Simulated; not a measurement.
# GaGeSe3: the cost of one run

Computed with an electronic-structure code (DFT PBE+D3(BJ), scalar-relativistic, plane waves, PAW, unless a step names another level, unless a step's input says otherwise).

1 further run of the same task is left out (set aside as unsound or not needed).

## 1. The system as given

It takes space group P3m1 (No. 156, trigonal). Conventional cell: a = 3.717 Å, b = 3.717 Å, c = 9.055 Å, α = 90.00°, β = 90.00°, γ = 120.00°. Around Ga (site symmetry 3m) lie 6 Se at 2.49 to 2.77 Å. Around Ge (site symmetry 3m) lie 6 Se at 2.57 to 2.75 Å. Around Se (site symmetry 3m) lie 3 Ge at 2.57 Å. Se (site symmetry 3m) is surrounded by 3 Ge at 2.75 Å and 3 Ga at 2.77 Å. Se (site symmetry 3m) is surrounded by 3 Ga at 2.49 Å.

Structure file:

```
CELL_PARAMETERS angstrom
3.71708 0.00000 0.00000
-1.85854 3.21909 0.00000
0.00000 0.00000 9.05480
ATOMIC_POSITIONS crystal
Ga 0.33333 0.66667 0.56112
Ge 0.00000 0.00000 0.94308
Se 0.33333 0.66667 0.09844
Se 0.66667 0.33333 0.75404
Se 0.00000 0.00000 0.42102
```

It is the end of an earlier relaxation with the same method, from a generated guess; it is a trial structure. At a tolerance of 0.05 Å it has space group P3m1 (No. 156); it has 21.67 Å³/atom, an uncorrected energy of -0.36 eV/atom over the elements.

## 2. Static run: bands, density of states and charges

Input file input.yaml:

```yaml
crystal:
  lattice:
    - [3.7170837466, 0.0, 0.0]
    - [-1.8585418733, 3.2190889526, 0.0]
    - [0.0, 0.0, 9.0548032343]
  atoms:
    - { symbol: Ga, position: [0.3333333333, 0.6666666667, 0.5611190633] }
    - { symbol: Ge, position: [0.0, 0.0, 0.9430819889] }
    - { symbol: Se, position: [0.3333333333, 0.6666666667, 0.0984370731] }
    - { symbol: Se, position: [0.6666666667, 0.3333333333, 0.754036797] }
    - { symbol: Se, position: [0.0, 0.0, 0.4210223475] }
basis:
  ecutwfc: 420
kpoints:
  mp_grid: { grid: [12, 12, 4] }
  band_path:
    path:
      - [[0.0, 0.0, 0.0], [0.5, 0.0, 0.0], [0.33333333, 0.33333333, 0.0], [0.0, 0.0, 0.0], [0.0, 0.0, 0.5], [0.5, 0.0, 0.5], [0.33333333, 0.33333333, 0.5], [0.0, 0.0, 0.5]]
      - [[0.5, 0.0, 0.5], [0.5, 0.0, 0.0]]
      - [[0.33333333, 0.33333333, 0.5], [0.33333333, 0.33333333, 0.0]]
    npoints: 14
hamiltonian:
  xc: pbe
  dispersion: d3bj
scf:
  occupations: { method: gaussian, width: 0.1 }
  n_extra_bands: 12
output:
  forces: true
  stress: true
  eigenvalues: true
  populations: true
  dos: { projected: true, de: 0.02, nscf_kmesh: { grid: [15, 15, 5] } }
  bader: true
  write_density: true
  write_potential: true
  elf: true
  volumetric_format: npy
```

Run with:

```console
$ dft run input.yaml --threads 1 --pin off --max-ram 2560MiB --backend cpu --events-out ev --progress --plain --runs-dir out
```

Q: Estimate wall time and peak memory on 1 thread of Arm Neoverse N1, shared host.

About 4.8 min, with a peak of 0.69 GiB.
